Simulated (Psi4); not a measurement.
# PBE/def2-SVPD run of SiHF3 (SMILES F[SiH](F)F), part 2 of 2

Psi4 1.11. Earlier steps stand in the parts before.

## 3. The distorted shape: the energy at PBE/def2-SVPD

The input, input.dat:

```
memory 1600 mb

molecule {
  0 1
  F      0.196830     1.435823     2.409794
  Si     0.684630     1.519723     0.916694
  F      0.046830     2.799423     0.261294
  F     -0.495900    -1.263300    -0.767200
  H      2.143330     1.580423     0.853394
  symmetry c1
  no_reorient
  no_com
}

set globals {
  basis def2-SVPD
  reference rks
  puream true
  e_convergence 1e-09
  d_convergence 1e-08
  scf_type pk
  dft_radial_points 99
  dft_spherical_points 590
}

result, w = energy('pbe', return_wfn=True)
oeprop(w, 'MAYER_INDICES', 'DIPOLE', 'QUADRUPOLE', title='PBE')
```

Command:

```bash
$ psi4 input.dat output.dat -n 1
```

output.dat:

```text
Psi4 1.11 release

   => Loading Basis Set <=

    Name: DEF2-SVPD
    Role: ORBITAL
    Keyword: BASIS

         ---------------------------------------------------------
                                   SCF
                              RKS Reference
                        1 Threads,   1525 MiB Core
         ---------------------------------------------------------

  ==> Geometry <==

    Molecular point group: c1
    Full point group: C1

    Geometry (in Angstrom), charge = 0, multiplicity = 1:

       Center              X                  Y                   Z               Mass
    ------------   -----------------  -----------------  -----------------  -----------------
         F            0.196830000000     1.435823000000     2.409794000000    18.998403162730
         SI           0.684630000000     1.519723000000     0.916694000000    27.976926534650
         F            0.046830000000     2.799423000000     0.261294000000    18.998403162730
         F           -0.495900000000    -1.263300000000    -0.767200000000    18.998403162730
         H            2.143330000000     1.580423000000     0.853394000000     1.007825032230

  Running in c1 symmetry.

  Rotational constants: A =      0.22915  B =      0.04278  C =      0.03798 [cm^-1]
  Rotational constants: A =   6869.87517  B =   1282.61914  C =   1138.47844 [MHz]
  Nuclear repulsion =  151.166411406034456

  Charge       = 0
  Multiplicity = 1
  Electrons    = 42
  Nalpha       = 21
  Nbeta        = 21

  ==> Algorithm <==

  SCF Algorithm Type is PK.
  DIIS enabled.
  MOM disabled.
  Fractional occupation disabled.
  Guess Type is SAD.
  Energy threshold   = 1.00e-09
  Density threshold  = 1.00e-08
  Integral threshold = 1.00e-12

  ==> Primary Basis <==

  Basis Set: DEF2-SVPD
    Blend: DEF2-SVPD
    Number of shells: 41
    Number of basis functions: 101
    Number of Cartesian functions: 109
    Spherical Harmonics?: true
    Max angular momentum: 2

  ==> DFT Potential <==

   => LibXC <=

    Version 7.1.2

   => Composite Functional: PBE <=

    PBE GGA Exchange-Correlation Functional

    Deriv               =              1
    GGA                 =           TRUE
    Meta                =          FALSE

    Exchange Hybrid     =          FALSE
    MP2 Hybrid          =          FALSE

   => Exchange Functionals <=

    1.0000     XC_GGA_X_PBE

   => Correlation Functionals <=

    1.0000     XC_GGA_C_PBE

   => LibXC Density Thresholds  <==

    XC_GGA_C_PBE:  1.00E-12
    XC_GGA_X_PBE:  1.00E-15

   => Molecular Quadrature <=

    Radial Scheme          =       TREUTLER
    Pruning Scheme         =           NONE
    Nuclear Scheme         =       TREUTLER

    Blocking Scheme        =         OCTREE
    BS radius alpha        =              1
    Pruning alpha          =              1
    Radial Points          =             99
    Spherical Points       =            590
    Total Points           =         283898
    Total Blocks           =           2148
    Max Points             =            256
    Max Functions          =             98
    Weights Tolerance      =       1.00E-15

  ==> Integral Setup <==

  Using in-core PK algorithm.
   Calculation information:
      Number of atoms:                   5
      Number of AO shells:              41
      Number of primitives:             71
      Number of atomic orbitals:       109
      Number of basis functions:       101

      Integral cutoff                 1.00e-12
      Number of threads:                 1

  Performing in-core PK
  Using 26537952 doubles for integral storage.
  We computed 320945 shell quartets total.
  Whereas there are 371091 unique shell quartets.

  ==> DiskJK: Disk-Based J/K Matrices <==

    J tasked:                  Yes
    K tasked:                   No
    wK tasked:                  No
    Memory [MiB]:              793
    Schwarz Cutoff:          1E-12

  Cached 50.0% of DFT collocation blocks in 0.328 [GiB].

  Minimum eigenvalue in the overlap matrix is 5.6840449184E-04.
  Reciprocal condition number of the overlap matrix is 9.1864861975E-05.
    Using symmetric orthogonalization.

  ==> Pre-Iterations <==

  SCF Guess: Superposition of Atomic Densities via on-the-fly atomic UHF (no occupation information).

   -------------------------
    Irrep   Nso     Nmo
   -------------------------
     A        101     101
   -------------------------
    Total     101     101
   -------------------------

  ==> Iterations <==

                        Total Energy        Delta E     RMS |[F,P]|

   @RKS iter SAD:  -588.35574520118701   -5.88356e+02   0.00000e+00
   @RKS iter   1:  -588.51585784303484   -1.60113e-01   8.47919e-03 DIIS/ADIIS
   @RKS iter   2:  -575.86954790315451    1.26463e+01   2.35911e-02 DIIS/ADIIS
   @RKS iter   3:  -588.42231035469297   -1.25528e+01   9.72100e-03 DIIS/ADIIS
   @RKS iter   4:  -588.73863755112734   -3.16327e-01   3.40783e-03 DIIS/ADIIS
   @RKS iter   5:  -587.81360156712856    9.25036e-01   8.72409e-03 DIIS/ADIIS
   @RKS iter   6:  -588.85212331471223   -1.03852e+00   8.47365e-04 DIIS/ADIIS
   @RKS iter   7:  -588.85012470635138    1.99861e-03   1.11232e-03 DIIS/ADIIS
   @RKS iter   8:  -588.85690782260394   -6.78312e-03   3.08825e-04 DIIS/ADIIS
   @RKS iter   9:  -588.84369477787425    1.32130e-02   1.37198e-03 DIIS/ADIIS
   @RKS iter  10:  -588.85471397085234   -1.10192e-02   6.11349e-04 DIIS/ADIIS
   @RKS iter  11:  -588.85730817859155   -2.59421e-03   1.80077e-04 DIIS/ADIIS
   @RKS iter  12:  -588.85730464681944    3.53177e-06   1.84414e-04 DIIS/ADIIS
   @RKS iter  13:  -588.85751659770290   -2.11951e-04   2.23250e-05 DIIS
   @RKS iter  14:  -588.85751986672085   -3.26902e-06   2.14401e-06 DIIS
   @RKS iter  15:  -588.85751972825653    1.38464e-07   5.15735e-06 DIIS
   @RKS iter  16:  -588.85751989930429   -1.71048e-07   2.56486e-07 DIIS
   @RKS iter  17:  -588.85751989938683   -8.25366e-11   2.14220e-07 DIIS
   @RKS iter  18:  -588.85751989968639   -2.99565e-10   1.33125e-07 DIIS
   @RKS iter  19:  -588.85751989980133   -1.14937e-10   3.95227e-08 DIIS
   @RKS iter  20:  -588.85751989981020   -8.86757e-12   6.22245e-09 DIIS
  Energy and wave function converged.

  ==> Post-Iterations <==

   Electrons on quadrature grid:
      Ntotal   =   42.0000007986 ; deviation = 7.986e-07

    Orbital Energies [Eh]
    ---------------------

    Doubly Occupied:

       1A    -65.611720     2A    -24.364910     3A    -24.364843
       4A    -24.172489     5A     -5.249645     6A     -3.666625
       7A     -3.665876     8A     -3.661835     9A     -1.181597
      10A     -1.161704    11A     -0.902837    12A     -0.596854
      13A     -0.527631    14A     -0.509068    15A     -0.492517
      16A     -0.463849    17A     -0.450940    18A     -0.437863
      19A     -0.268626    20A     -0.238098    21A     -0.238049

    Virtual:

      22A     -0.231613    23A     -0.071667    24A     -0.065480
      25A     -0.009554    26A      0.019069    27A      0.068453
      28A      0.081441    29A      0.086860    30A      0.096187
      31A      0.109655    32A      0.127401    33A      0.135844
      34A      0.154544    35A      0.176237    36A      0.190342
      37A      0.196140    38A      0.201271    39A      0.207699
      40A      0.210786    41A      0.212139    42A      0.262457
      43A      0.293657    44A      0.294576    45A      0.311884
      46A      0.356492    47A      0.367277    48A      0.413865
      49A      0.427637    50A      0.447287    51A      0.509634
      52A      0.524415    53A      0.542148    54A      0.559816
      55A      0.566191    56A      0.600501    57A      0.603719
      58A      0.637421    59A      0.644462    60A      0.678891
      61A      0.694315    62A      0.696392    63A      0.720248
      64A      0.769554    65A      0.783207    66A      0.791102
      67A      0.827503    68A      0.833916    69A      0.875436
      70A      0.883021    71A      0.955646    72A      1.275123
      73A      1.314291    74A      1.355242    75A      1.384151
      76A      1.386024    77A      1.396989    78A      1.433605
      79A      1.597399    80A      1.608595    81A      1.637500
      82A      1.648705    83A      1.674972    84A      1.873693
      85A      2.016346    86A      2.038451    87A      3.132166
      88A      3.132876    89A      3.147408    90A      3.148235
      91A      3.148870    92A      3.154775    93A      3.181383
      94A      3.189973    95A      3.317138    96A      3.318792
      97A      3.325844    98A      3.332780    99A      3.336957
     100A      3.351950   101A      3.459495

    Final Occupation by Irrep:
              A
    DOCC [    21 ]
    NA   [    21 ]
    NB   [    21 ]

  @RKS Final Energy:  -588.85751989981020

   => Energetics <=

    Nuclear Repulsion Energy =            151.1664114060344559
    One-Electron Energy =               -1118.5487986730900047
    Two-Electron Energy =                 430.5991732803094010
    DFT Exchange-Correlation Energy =     -52.0743059130641583
    Empirical Dispersion Energy =           0.0000000000000000
    VV10 Nonlocal Energy =                  0.0000000000000000
    Total Energy =                       -588.8575198998101996

Computation Completed

Properties will be evaluated at   0.000000,   0.000000,   0.000000 [a0]

Properties computed using the SCF density matrix

 Multipole Moments:

 ------------------------------------------------------------------------------------
     Multipole            Electronic (a.u.)      Nuclear  (a.u.)        Total (a.u.)
 ------------------------------------------------------------------------------------

 L = 1.  Multiply by 2.5417464519 to convert [e a0] to [Debye]
 Dipole X            :        -16.4553834           17.8730108            1.4176274
 Dipole Y            :        -91.6739461           93.7380862            2.0641401
 Dipole Z            :        -57.0344541           58.2453314            1.2108773
 Magnitude           :                                                    2.7814683

 ------------------------------------------------------------------------------------

	total time  =         38 seconds =       0.63 minutes

Properties will be evaluated at   0.000000,   0.000000,   0.000000 [a0]

Properties computed using the PBE density matrix

 Multipole Moments:

 ------------------------------------------------------------------------------------
     Multipole            Electronic (a.u.)      Nuclear  (a.u.)        Total (a.u.)
 ------------------------------------------------------------------------------------

 L = 1.  Multiply by 2.5417464519 to convert [e a0] to [Debye]
 Dipole X            :        -16.4553834           17.8730108            1.4176274
 Dipole Y            :        -91.6739461           93.7380862            2.0641401
 Dipole Z            :        -57.0344541           58.2453314            1.2108773
 Magnitude           :                                                    2.7814683

 L = 2.  Multiply by 1.3450342976 to convert [e a0^2] to [Debye ang]
 Quadrupole XX       :        -67.3333835           49.0578101          -18.2755734
 Quadrupole XY       :        -95.4722431           97.5445780            2.0723349
 Quadrupole XZ       :        -64.7112441           65.7738276            1.0625835
 Quadrupole YY       :       -515.2172025          493.8072096          -21.4099929
 Quadrupole YZ       :       -240.1680651          240.3285259            0.1604607
 Quadrupole ZZ       :       -274.2276217          252.3623999          -21.8652218
 Traceless XX        :        218.2593524         -216.0179964            2.2413560
 Traceless YY        :       -229.6244666          228.7314030           -0.8930635
 Traceless ZZ        :         11.3651142          -12.7134066           -1.3482924

 ------------------------------------------------------------------------------------

  Mayer Bond Indices:

  Irrep: 1 Size: 5 x 5

                 1                   2                   3                   4                   5

    1     0.00000000000000     0.95173212491266     0.06499520345030     0.01797055182750     0.06179518250753
    2     0.95173212491266     0.00000000000000     0.95185126370318     0.64488623831125     0.85025207439826
    3     0.06499520345030     0.95185126370318     0.00000000000000     0.01796760979977     0.06180892341066
    4     0.01797055182750     0.64488623831125     0.01796760979977     0.00000000000000     0.06621154422194
    5     0.06179518250753     0.85025207439826     0.06180892341066     0.06621154422194     0.00000000000000

  Atomic Valences:

 #  #
 Irrep: 1
      1:    1.096493062697985
      2:    3.398721701325349
      3:    1.096623000363898
      4:    0.747035944160454
      5:    1.040067724538384

    Psi4 run time: 0:00:38.03
```

Wall time 41 s (1 thread of Intel Xeon Platinum 8259CL at 2.50GHz (Skylake/Cascade Lake), shared host); peak memory 0.75 GiB.

## 4. What came out

This closing draws on all 2 parts.

Level: PBE/def2-SVPD.

```
                                                          quantity          value
                                         first shape: total energy  -589.06585 Eh
                                        first shape: dipole moment         1.33 D
                                          first shape: HOMO energy       -9.67 eV
                                          first shape: LUMO energy       -0.21 eV
                                        first shape: HOMO–LUMO gap        9.47 eV
                             first shape: largest force on an atom     2.072 eV/Å
                                     distorted shape: total energy  -588.85752 Eh
                                    distorted shape: dipole moment         7.07 D
                                      distorted shape: HOMO energy       -6.48 eV
                                      distorted shape: LUMO energy       -6.30 eV
                                    distorted shape: HOMO–LUMO gap        0.18 eV
energy change with the Si2–F4 bond stretched from 1.573 to 3.460 Å       5.669 eV
```

In words: One bond (distorted shape) is far stretched, which a spin-restricted single reference describes badly; a broken-symmetry solution may lie lower. With the Si2–F4 bond stretched from 1.573 to 3.460 Å the energy rises by 5.67 eV (131 kcal/mol). The first shape isn't relaxed at this level, so the change isn't measured from a minimum. A restricted reference can't describe the breaking bond well at this length. The largest force (first shape) is 2.07 eV/Å: the shape isn't a stationary point for this species at this level. Mulliken charges (first shape) run from -0.54 on F1 to +1.66 on Si2; in a basis this large or diffuse they mean little.
